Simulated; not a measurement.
# Zn: candidate structures, part 3 of 4

Which of 2 starting structures gives the lowest energy for Zn? Each is relaxed alike.

DFT PBE, scalar-relativistic, plane waves, PAW.

## Step 7: Coarse relaxation (candidate B)

input.yaml reads:

```yaml
crystal:
  lattice:
    - [2.1117641652, -3.5790486377, 0.0]
    - [2.1117641652, 3.5790486377, 0.0]
    - [0.0, 0.0, 4.2291463431]
  atoms:
    - { symbol: Zn, position: [0.1525, 0.8475, 0.0785] }
    - { symbol: Zn, position: [0.6525, 0.3475, 0.4215] }
    - { symbol: Zn, position: [0.8475, 0.1525, 0.9215] }
    - { symbol: Zn, position: [0.3475, 0.6525, 0.5785] }
basis:
  ecutwfc: 420
kpoints:
  mp_grid: { grid: [6, 6, 4] }
hamiltonian:
  xc: pbe
scf:
  occupations: { method: gaussian, width: 0.1 }
  lower_state_search: "off"
output:
  forces: true
  stress: true
  eigenvalues: true
relax:
  adjacent_minimum: "off"
  f_tol: 0.04
  max_steps: 70
  cell: { stress_tol: 0.4 }
```

What it wrote:

```text
Warning: RAYON_NUM_THREADS=1 ignored (pool sized by the plan → 1); use --threads N
Engine: dft, aarch64-unknown-linux-gnu
Pseudopotentials: kind: paw
Pseudopotential: Zn, paw, valence charge 12, recommended cutoff 420 eV (normal), Zn.paw
Functional definition: PBE
  parameter kappa = 0.804
  parameter beta = 0.06672455060314922
  exchange = pbe_x(kappa = kappa, mu = beta*pi^2/3)
  correlation = pbe_c(beta = beta)
Crystal: 4 atoms, lattice volume = 63.929 Å³
Basis set: ecut = 420 eV, 1215 PW (Γ), exchange–correlation on 60×60×60 points (8 copies of the dense FFT grid, shifted against one another)
Bands: 29, of which v1, the nominal top of the filled ones, is band 24 counted from 1 (23 counted from 0)
Symmetry: 8 space group operations
Space group: Cmce (ITA 64), of the structure as read, at distance tolerance 4.0e-5 Å
k-points: 39 of 144
Non-local potential: Zn, projectors of the file, l = 0: 2, l = 1: 2, l = 2: 3, l = 3: 1
PAW form: soft (Blöchl's): semilocal exchange-correlation on the pseudo side does not see the compensation charge
PAW one-centre angular grid: Zn, 590 points (default); XC on 64 Gauss nodes
Initial density: superposition of atomic densities (neutral atoms: chi_scale 0, normalization atom), corrected by the library's trained network
Initial wavefunctions: pseudopotential atomic-orbital guess
Functional: x = pbe(κ = 0.804, μ = 0.2195149727645171), c = pbe(β = 0.06672455060314922)
SCF iter   1: F=—  HF=-13274.935329 eV  |F-HF|=—  |Δ(HF+E_count)|=         —  Δρ=2.38e-3  dr2=7.93e-3  ethr=1.77e-3  ⟨swp⟩=6.1  Hψ=4720  notcnv=0
preconditioner: auto → Kerker (q_TF=auto, 2.601 Å⁻¹)  [metal: Δε(μ)=0.013 eV  Ē_g=10.873 eV  σ=0.100 eV  W_gap=0.07  n_scr=20 (ndim 8)  ℏωp=32.2 eV  f_vac=0.000  D(μ)=1.15/eV (n_scr^D=8)]
SCF iter   2: F=—  HF=-13274.934955 eV  |F-HF|=—  |Δ(HF+E_count)|=   3.74e-4  Δρ=1.50e-3  dr2=3.25e-3  ethr=1.65e-5  ⟨swp⟩=2.3  Hψ=2194  notcnv=0
SCF iter   3: F=—  HF=-13274.934485 eV  |F-HF|=—  |Δ(HF+E_count)|=   4.70e-4  Δρ=1.39e-3  dr2=9.40e-4  ethr=6.76e-6  ⟨swp⟩=2.0  Hψ=2033  notcnv=0
SCF iter   4: F=—  HF=-13274.933936 eV  |F-HF|=—  |Δ(HF+E_count)|=   5.49e-4  Δρ=2.73e-4  dr2=5.19e-5  ethr=1.96e-6  ⟨swp⟩=2.0  Hψ=2022  notcnv=0
SCF iter   5: F=—  HF=-13274.933939 eV  |F-HF|=—  |Δ(HF+E_count)|=   2.48e-6  Δρ=1.08e-4  dr2=5.35e-6  ethr=1.08e-7  ⟨swp⟩=2.5  Hψ=2018  notcnv=0
SCF iter   6: F=—  HF=-13274.933939 eV  |F-HF|=—  |Δ(HF+E_count)|=   1.24e-7  Δρ=2.58e-5  dr2=4.21e-7  ethr=1.11e-8  ⟨swp⟩=2.0  Hψ=1995  notcnv=0
SCF iter   7: F=-13274.933939 eV  HF=-13274.933939 eV  |F-HF|=5.77e-9  |Δ(HF+E_count)|=   1.30e-7  Δρ=7.00e-6  dr2=4.06e-8  ethr=2.08e-10  ⟨swp⟩=7.0  Hψ=5163  notcnv=0
SCF 1 converged in 7 iterations: F = -13274.933939 eV  dr2 = 4.06e-8
relax step   1: F+E_penalty+E_count = -13274.93393894 eV  Δ(F+E_penalty+E_count) = +0.000e0 eV  max|allowed force component| = 7.856e-1 eV/Å  Δτ_max = 0.0000 Å  P = +11.877 GPa  Ω = 63.929 Å³  (7 SCF iters, dr2 threshold 1.00e-7 eV, accepted)
Crystal: 4 atoms, lattice volume = 69.054 Å³
Basis set: ecut = 420 eV, 1345 PW (Γ), exchange–correlation on 60×60×60 points (8 copies of the dense FFT grid, shifted against one another)
Initial density: handed on by an earlier stage of this run
Initial wavefunctions: those handed on with the density
iter 1 solved again at ethr=5.09e-5 eV; its pass at ethr=3.10e-3 eV (dr2=2.45e-2 eV) is discarded
SCF iter   1: F=—  HF=-13275.244229 eV  |F-HF|=—  |Δ(HF+E_count)|=         —  Δρ=7.81e-3  dr2=2.72e-2  ethr=5.09e-5  ⟨swp⟩=1.7  Hψ=6850  notcnv=0
preconditioner: auto → Kerker (q_TF=auto, 2.568 Å⁻¹)  [metal: Δε(μ)=0.041 eV  Ē_g=10.587 eV  σ=0.100 eV  W_gap=0.23  n_scr=20 (ndim 8)  ℏωp=31.0 eV  f_vac=0.000  D(μ)=1.17/eV (n_scr^D=8)]
SCF iter   2: F=—  HF=-13275.237261 eV  |F-HF|=—  |Δ(HF+E_count)|=   6.97e-3  Δρ=1.57e-3  dr2=1.44e-3  ethr=5.09e-5  ⟨swp⟩=2.0  Hψ=1949  notcnv=0
SCF iter   3: F=—  HF=-13275.235559 eV  |F-HF|=—  |Δ(HF+E_count)|=   1.70e-3  Δρ=1.73e-3  dr2=1.79e-3  ethr=3.00e-6  ⟨swp⟩=2.0  Hψ=2037  notcnv=0
SCF iter   4: F=—  HF=-13275.234915 eV  |F-HF|=—  |Δ(HF+E_count)|=   6.45e-4  Δρ=4.70e-4  dr2=5.06e-5  ethr=3.00e-6  ⟨swp⟩=2.3  Hψ=1838  notcnv=0
SCF iter   5: F=—  HF=-13275.235005 eV  |F-HF|=—  |Δ(HF+E_count)|=   9.06e-5  Δρ=5.82e-5  dr2=1.86e-6  ethr=1.05e-7  ⟨swp⟩=2.0  Hψ=2085  notcnv=0
SCF iter   6: F=-13275.235006 eV  HF=-13275.235006 eV  |F-HF|=7.14e-8  |Δ(HF+E_count)|=   5.53e-7  Δρ=1.36e-5  dr2=1.13e-7  ethr=8.33e-10  ⟨swp⟩=7.2  Hψ=6169  notcnv=0
SCF 2 converged in 6 iterations: F = -13275.235006 eV  dr2 = 1.13e-7
relax step   2: F+E_penalty+E_count = -13275.23500587 eV  Δ(F+E_penalty+E_count) = -3.011e-1 eV  max|allowed force component| = 4.351e-1 eV/Å  Δτ_max = 0.0188 Å  P = +4.983 GPa  Ω = 69.054 Å³  energy of the carried Pulay correction = -3.340e-3 eV  (6 SCF iters, dr2 threshold 4.00e-7 eV, accepted)
Crystal: 4 atoms, lattice volume = 73.303 Å³
Basis set: ecut = 420 eV, 1465 PW (Γ), exchange–correlation on 60×60×60 points (8 copies of the dense FFT grid, shifted against one another)
iter 1 solved again at ethr=2.81e-5 eV; its pass at ethr=3.10e-3 eV (dr2=1.35e-2 eV) is discarded
SCF iter   1: F=—  HF=-13275.348075 eV  |F-HF|=—  |Δ(HF+E_count)|=         —  Δρ=5.44e-3  dr2=1.42e-2  ethr=2.81e-5  ⟨swp⟩=1.3  Hψ=6953  notcnv=0
preconditioner: auto → Kerker (q_TF=auto, 2.542 Å⁻¹)  [metal: Δε(μ)=0.052 eV  Ē_g=10.302 eV  σ=0.100 eV  W_gap=0.27  n_scr=20 (ndim 8)  ℏωp=30.0 eV  f_vac=0.001  D(μ)=1.51/eV (n_scr^D=8)]
SCF iter   2: F=—  HF=-13275.344657 eV  |F-HF|=—  |Δ(HF+E_count)|=   3.42e-3  Δρ=1.34e-3  dr2=1.13e-3  ethr=2.81e-5  ⟨swp⟩=2.0  Hψ=1930  notcnv=0
SCF iter   3: F=—  HF=-13275.343802 eV  |F-HF|=—  |Δ(HF+E_count)|=   8.55e-4  Δρ=1.26e-3  dr2=1.03e-3  ethr=2.36e-6  ⟨swp⟩=2.0  Hψ=1995  notcnv=0
SCF iter   4: F=—  HF=-13275.343480 eV  |F-HF|=—  |Δ(HF+E_count)|=   3.22e-4  Δρ=3.33e-4  dr2=3.50e-5  ethr=2.14e-6  ⟨swp⟩=2.8  Hψ=2180  notcnv=0
SCF iter   5: F=—  HF=-13275.343522 eV  |F-HF|=—  |Δ(HF+E_count)|=   4.24e-5  Δρ=5.65e-5  dr2=1.76e-6  ethr=7.30e-8  ⟨swp⟩=2.0  Hψ=2060  notcnv=0
SCF iter   6: F=-13275.343523 eV  HF=-13275.343523 eV  |F-HF|=5.96e-8  |Δ(HF+E_count)|=   3.91e-7  Δρ=1.28e-5  dr2=1.19e-7  ethr=8.33e-10  ⟨swp⟩=7.1  Hψ=5479  notcnv=0
SCF 3 converged in 6 iterations: F = -13275.343523 eV  dr2 = 1.19e-7
relax step   3: F+E_penalty+E_count = -13275.34352268 eV  Δ(F+E_penalty+E_count) = -1.085e-1 eV  max|allowed force component| = 1.680e-1 eV/Å  Δτ_max = 0.0275 Å  P = +1.093 GPa  Ω = 73.303 Å³  energy of the carried Pulay correction = -5.922e-3 eV  (6 SCF iters, dr2 threshold 4.00e-7 eV, accepted)
[... from here on, the SCF cycles and remarks between the steps are left out ...]
relax step   4: F+E_penalty+E_count = -13275.37394414 eV  Δ(F+E_penalty+E_count) = -3.042e-2 eV  max|allowed force component| = 9.931e-2 eV/Å  Δτ_max = 0.0369 Å  P = -0.294 GPa  Ω = 75.115 Å³  energy of the carried Pulay correction = -6.975e-3 eV  (6 SCF iters, dr2 threshold 4.00e-7 eV, accepted)
relax step   5: F+E_penalty+E_count = -13275.42600833 eV  Δ(F+E_penalty+E_count) = -5.206e-2 eV  max|allowed force component| = 1.108e-1 eV/Å  Δτ_max = 0.0831 Å  P = -2.247 GPa  Ω = 76.811 Å³  energy of the carried Pulay correction = -7.936e-3 eV  (7 SCF iters, dr2 threshold 4.00e-7 eV, accepted)
relax step   6: F+E_penalty+E_count = -13275.52344486 eV  Δ(F+E_penalty+E_count) = -9.744e-2 eV  max|allowed force component| = 1.608e-1 eV/Å  Δτ_max = 0.0804 Å  P = -3.273 GPa  Ω = 75.815 Å³  energy of the carried Pulay correction = -7.374e-3 eV  (7 SCF iters, dr2 threshold 4.00e-7 eV, accepted)
relax step   7: F+E_penalty+E_count = -13275.62554502 eV  Δ(F+E_penalty+E_count) = -1.021e-1 eV  max|allowed force component| = 1.712e-1 eV/Å  Δτ_max = 0.0767 Å  P = -3.949 GPa  Ω = 73.743 Å³  energy of the carried Pulay correction = -6.180e-3 eV  (6 SCF iters, dr2 threshold 4.00e-7 eV, accepted)
relax step   8: F+E_penalty+E_count = -13275.75250704 eV  Δ(F+E_penalty+E_count) = -1.270e-1 eV  max|allowed force component| = 1.527e-1 eV/Å  Δτ_max = 0.0775 Å  P = -0.850 GPa  Ω = 68.252 Å³  energy of the carried Pulay correction = -2.835e-3 eV  (7 SCF iters, dr2 threshold 4.00e-7 eV, accepted)
relax step   9: F+E_penalty+E_count = -13275.81060720 eV  Δ(F+E_penalty+E_count) = -5.810e-2 eV  max|allowed force component| = 3.737e-2 eV/Å  Δτ_max = 0.2000 Å  P = -0.471 GPa  Ω = 67.524 Å³  energy of the carried Pulay correction = -2.371e-3 eV  (7 SCF iters, dr2 threshold 4.00e-7 eV, accepted)
relax step  10: F+E_penalty+E_count = -13275.83014143 eV  Δ(F+E_penalty+E_count) = -1.953e-2 eV  max|allowed force component| = 6.214e-2 eV/Å  Δτ_max = 0.1193 Å  P = -0.664 GPa  Ω = 64.974 Å³  energy of the carried Pulay correction = -7.032e-4 eV  (6 SCF iters, dr2 threshold 4.00e-7 eV, accepted)
relax step  11: F+E_penalty+E_count = -13275.89020907 eV  Δ(F+E_penalty+E_count) = -6.007e-2 eV  max|allowed force component| = 6.741e-3 eV/Å  Δτ_max = 0.0643 Å  P = +1.730 GPa  Ω = 61.895 Å³  energy of the carried Pulay correction = +1.401e-3 eV  (7 SCF iters, dr2 threshold 4.00e-7 eV, accepted)
relax step  12: F+E_penalty+E_count = -13275.90086517 eV  Δ(F+E_penalty+E_count) = -1.066e-2 eV  max|allowed force component| = 6.889e-4 eV/Å  Δτ_max = 0.0040 Å  P = -0.108 GPa  Ω = 62.486 Å³  energy of the carried Pulay correction = +9.892e-4 eV  (6 SCF iters, dr2 threshold 4.00e-7 eV, accepted)
relax step  13: F+E_penalty+E_count = -13275.89170099 eV  Δ(F+E_penalty+E_count) = +9.164e-3 eV  max|allowed force component| = 2.127e-3 eV/Å  Δτ_max = 0.0006 Å  P = -1.025 GPa  Ω = 62.481 Å³  energy of the carried Pulay correction = +9.929e-4 eV  (6 SCF iters, dr2 threshold 4.00e-7 eV, rejected (line search))
relax step  14: F+E_penalty+E_count = -13275.89995171 eV  Δ(F+E_penalty+E_count) = +9.135e-4 eV  max|allowed force component| = 2.047e-2 eV/Å  Δτ_max = 0.0318 Å  P = -0.558 GPa  Ω = 63.290 Å³  energy of the carried Pulay correction = +4.354e-4 eV  (8 SCF iters, rejected (line search))
relax step  15: F+E_penalty+E_count = -13275.90469609 eV  Δ(F+E_penalty+E_count) = -3.831e-3 eV  max|allowed force component| = 3.084e-3 eV/Å  Δτ_max = 0.0008 Å  P = +0.082 GPa  Ω = 62.410 Å³  energy of the carried Pulay correction = +1.042e-3 eV  (7 SCF iters, accepted)
relax step  16: F+E_penalty+E_count = -13275.96959252 eV  Δ(F+E_penalty+E_count) = -6.490e-2 eV  max|allowed force component| = 2.950e-3 eV/Å  Δτ_max = 0.0000 Å  P = +1.669 GPa  Ω = 62.410 Å³  stress off target by 2.90e0 GPa  SCF on the basis re-selected at this cell (its energy is not comparable with the rows above)  (7 SCF iters)
relax step  17: F+E_penalty+E_count = -13275.98173966 eV  Δ(F+E_penalty+E_count) = -1.215e-2 eV  max|allowed force component| = 1.158e-2 eV/Å  Δτ_max = 0.0080 Å  P = +0.629 GPa  Ω = 62.975 Å³  energy of the carried Pulay correction = -4.165e-4 eV  (5 SCF iters, dr2 threshold 4.00e-7 eV, accepted)
relax step  18: F+E_penalty+E_count = -13275.98194445 eV  Δ(F+E_penalty+E_count) = -2.048e-4 eV  max|allowed force component| = 9.900e-3 eV/Å  Δτ_max = 0.0014 Å  P = -0.063 GPa  Ω = 63.282 Å³  energy of the carried Pulay correction = -7.009e-4 eV  (6 SCF iters, dr2 threshold 4.00e-7 eV, accepted)
relax step  19: F+E_penalty+E_count = -13275.98648294 eV  Δ(F+E_penalty+E_count) = -4.538e-3 eV  max|allowed force component| = 2.331e-3 eV/Å  Δτ_max = 0.0055 Å  P = -0.066 GPa  Ω = 63.591 Å³  energy of the carried Pulay correction = -8.761e-4 eV  (5 SCF iters, dr2 threshold 4.00e-7 eV, accepted)
relax step  20: F+E_penalty+E_count = -13275.98656407 eV  Δ(F+E_penalty+E_count) = -8.112e-5 eV  max|allowed force component| = 7.487e-4 eV/Å  Δτ_max = 0.0017 Å  P = -0.012 GPa  Ω = 63.517 Å³  energy of the carried Pulay correction = -8.498e-4 eV  (4 SCF iters, dr2 threshold 4.00e-7 eV, accepted)
iter 1 solved again at ethr=6.18e-8 eV; its pass at ethr=3.10e-3 eV (dr2=2.97e-5 eV) is discarded
SCF iter   1: F=—  HF=-13275.986422 eV  |F-HF|=—  |Δ(HF+E_count)|=         —  Δρ=6.69e-4  dr2=6.64e-6  ethr=6.18e-8  ⟨swp⟩=3.0  Hψ=7727  notcnv=0
preconditioner: auto → Resta (q_TF=auto, 2.604 Å⁻¹)  ε∞=10.1  [insulator: Δε(μ)=0.228 eV  Ē_g=10.685 eV  σ=0.100 eV  W_gap=0.85  n_scr=20 (ndim 8)  ℏωp=32.3 eV  f_vac=0.000  D(μ)=0.39/eV (n_scr^D=0)  ε∞_Penn≈10.1]
SCF iter   2: F=—  HF=-13275.987341 eV  |F-HF|=—  |Δ(HF+E_count)|=   9.19e-4  Δρ=3.40e-4  dr2=1.86e-6  ethr=1.38e-8  ⟨swp⟩=1.0  Hψ=1131  notcnv=0
SCF iter   3: F=—  HF=-13275.987651 eV  |F-HF|=—  |Δ(HF+E_count)|=   3.10e-4  Δρ=1.50e-5  dr2=5.96e-8  ethr=3.88e-9  ⟨swp⟩=2.6  Hψ=2049  notcnv=0
SCF iter   4: F=-13275.987651 eV  HF=-13275.987651 eV  |F-HF|=1.35e-9  |Δ(HF+E_count)|=   3.09e-8  Δρ=2.35e-6  dr2=1.75e-9  ethr=5.33e-12  ⟨swp⟩=3.3  Hψ=5217  notcnv=0
SCF 21 converged in 4 iterations: F = -13275.987651 eV  dr2 = 1.75e-9
relax step  21: F+E_penalty+E_count = -13275.98765137 eV  Δ(F+E_penalty+E_count) = -1.087e-3 eV  max|allowed force component| = 7.725e-4 eV/Å  Δτ_max = 0.0000 Å  P = -0.001 GPa  Ω = 63.517 Å³  stress off target by 3.10e-1 GPa  SCF on the basis re-selected at this cell (its energy is not comparable with the rows above)  (4 SCF iters)
basis re-selected at this cell: Δ(F+E_penalty+E_count) = -1.087e-3 eV, ΔP = +0.011 GPa vs the last step (what re-selecting the basis moved, of the pressure what is left beyond the Pulay correction that the steps carried, after the strain that the cell walked since its last selection, with what the two solves' SCF thresholds leave and, on support functions, any second-order correction that the steps lacked; it is no measure of the basis error at this ecutwfc). This SCF's stress stands 3.10e-1 GPa from its target on what of the cell is left free (relax.cell.stress_tol is 4.00e-1 GPa) and its largest allowed force component is 7.73e-4 eV/Å (relax.f_tol is 4.00e-2 eV/Å): within both
SCF converged after 4 iterations
Free energy (F): -13275.987651 eV
Harris-Foulkes:  -13275.987651 eV  (|F-HF|=1.35e-9)
Internal energy: -13275.985693 eV  (E = F + TS)
E sigma→0 (E₀):  -13275.986672 eV
Entropy (-TS):   -0.001959 eV (-0.490 meV/atom)
Fermi energy:    10.157893 eV
--- Per-component energies (eV) ---
  E_band       = 167.771431
  E_kinetic    = 523.303901
  E_local      = -6296.178740  (includes V_loc(G=0)·N_el)
  E_nonlocal   = 2441.491296
  E_hartree    = 2637.237964
  E_xc         = -550.487509
  E_vxc        = -209.859660  (∫ρ·V_xc dr)
  E_paw        = -7298.291036  (= ΣΔE_a)
  E_vpaw       = -1565.456343  (= ΣTr[D̂ρ^β])
  E_aug_tail   = -0.001465  (compensation charges beyond the density's cutoff)
  E_ewald      = -4733.060103
  E_smearing   = -0.001959  (= −TS)
  E_closure    = 0.000000  (closes the sum)
  Σ components = -13275.987651   (vs F -13275.987651, Δ=0.00e0)
--- Forces (eV/Å), atoms counted from 1 ---
  atom   1  Zn     0.00000000    -0.00077254    -0.00019202
  atom   2  Zn     0.00000000    -0.00077254     0.00019202
  atom   3  Zn    -0.00000000     0.00077254     0.00019202
  atom   4  Zn    -0.00000000     0.00077254    -0.00019202
  max |Σ_I F_I| component: 2.37e-20 eV/Å
--- Stress (GPa, compression-positive) ---
       -0.282941      -0.000000       0.000000
       -0.000000       0.309890      -0.000000
        0.000000      -0.000000      -0.029153
  P = ⅓ Tr σ = -0.0007 GPa (-0.007 kbar)
--- Band table (eV; the first three rows and the last of 39) ---
  k-point 0: bands = ["0.3225", "2.0049", "2.2671", "2.4677", "2.6231", "2.6673", "2.6673", "2.6734", "2.6735", "2.9610", "2.9612", "3.0688", "3.0690", "3.0804", "3.0807", "3.1309", "3.1448", "3.3432", "3.4868", "3.4974", "3.5294", "7.0407", "7.0408", "11.7073", "11.7802", "13.6666", "16.6414", "18.4972", "18.4980"]
  k-point 1: bands = ["0.7171", "2.1668", "2.3319", "2.5198", "2.7196", "2.7283", "2.7352", "2.7399", "2.7845", "2.7873", "2.8161", "2.8647", "2.9378", "3.0576", "3.0707", "3.1409", "3.2711", "3.3236", "3.3491", "3.3568", "3.5009", "4.4079", "10.4783", "12.2317", "12.3008", "13.8840", "15.8838", "15.9362", "16.1809"]
  k-point 2: bands = ["1.8117", "1.8117", "2.5055", "2.5055", "2.5577", "2.5577", "2.6633", "2.6633", "2.8846", "2.8846", "2.8957", "2.8957", "3.0509", "3.0509", "3.0529", "3.0529", "3.1236", "3.1236", "3.2600", "3.2600", "3.4146", "3.4146", "13.6896", "13.6896", "13.7501", "13.7501", "14.2282", "14.2282", "15.0880"]
  k-point 38: bands = ["2.5397", "2.5397", "2.5505", "2.5505", "2.7859", "2.7859", "2.7940", "2.7940", "2.8798", "2.8798", "2.8832", "2.8832", "2.9879", "2.9879", "2.9929", "2.9929", "3.1384", "3.1384", "3.1504", "3.1504", "8.3036", "8.3036", "8.4339", "8.4339", "9.0751", "9.0751", "9.1232", "9.1232", "20.0419"]
--- Relaxed structure (19 steps of the walk, 17 accepted, 2 SCFs on fresh bases) ---
  F+E_penalty+E_count = -13275.98765137 eV   max|allowed force component| = 7.725e-4 eV/Å   (the final SCF, on the basis selected at the relaxed cell)
  cell:  # Å, volume = 63.5174 Å³
    - [2.5128440292335332, -2.4946839706699615, 0.0]
    - [2.5128440292335332, 2.4946839706699615, 0.0]
    - [0.0, 0.0, 5.06619080507086]
  atoms:
    - { symbol: Zn, position: [0.24989431129880785, 0.7501056887011921, 0.125013164198174] }
    - { symbol: Zn, position: [0.7498943112988077, 0.250105688701192, 0.37498683580182596] }
    - { symbol: Zn, position: [0.7501056887011921, 0.24989431129880785, 0.874986835801826] }
    - { symbol: Zn, position: [0.250105688701192, 0.7498943112988077, 0.625013164198174] }
```

Run time: 1.7 min. Hardware: 1 thread of an Arm CPU, shared host; peak memory 0.35 GiB.

Relaxation path:

| step | E - E(step 1) (eV/cell) | largest force component (eV/Å) | pressure (GPa) | volume (Å³) |
| --- | --- | --- | --- | --- |
| 1 | 0.0000 | 0.7856 | 11.88 | 63.93 |
| 2 | -0.3011 | 0.4351 | 4.98 | 69.05 |
| 3 | -0.4096 | 0.1680 | 1.09 | 73.30 |
| 4 | -0.4400 | 0.0993 | -0.29 | 75.12 |
| 5 | -0.4921 | 0.1108 | -2.25 | 76.81 |
| 6 | -0.5895 | 0.1608 | -3.27 | 75.81 |
| 7 | -0.6916 | 0.1712 | -3.95 | 73.74 |
| 8 | -0.8186 | 0.1527 | -0.85 | 68.25 |
| 9 | -0.8767 | 0.0374 | -0.47 | 67.52 |
| 10 | -0.8962 | 0.0621 | -0.66 | 64.97 |
| 11 | -0.9563 | 0.0067 | 1.73 | 61.90 |
| 12 | -0.9669 | 0.0007 | -0.11 | 62.49 |
| 13 | -0.9578 | 0.0021 | -1.03 | 62.48 |
| 14 | -0.9660 | 0.0205 | -0.56 | 63.29 |
| 15 | -0.9708 | 0.0031 | 0.08 | 62.41 |
| 16 | -1.0357 | 0.0030 | 1.67 | 62.41 |
| 17 | -1.0478 | 0.0116 | 0.63 | 62.98 |
| 18 | -1.0480 | 0.0099 | -0.06 | 63.28 |
| 19 | -1.0525 | 0.0023 | -0.07 | 63.59 |
| 20 | -1.0526 | 0.0007 | -0.01 | 63.52 |
| 21 | -1.0537 | 0.0008 | 0.00 | 63.52 |

Step 1 is the start. Steps 16, 21 each repeat the geometry before them on a plane-wave basis chosen anew, so the energy can jump there without any move. The walk judges its steps with a correction for the finite basis (Pulay term) that this column leaves out, so accepted steps can climb here and lower ones be refused.

Lengths and angles in the start's conventional setting:

|  | before | after | change |
| --- | --- | --- | --- |
| a (Å) | 4.224 | 5.026 | +19.0 % |
| b (Å) | 7.158 | 4.989 | -30.3 % |
| c (Å) | 4.229 | 5.066 | +19.8 % |
| volume (Å³/atom) | 15.98 | 15.88 | -0.6 % |
| shortest distance (Å) | 2.282 | 2.533 | +11.0 % |
| space group (0.01 Å) | Cmce | Fmmm | changed |

The run keeps the 8 symmetry operations of the start, so it could not have lowered the symmetry.

(Continued in part 4 of 4.)
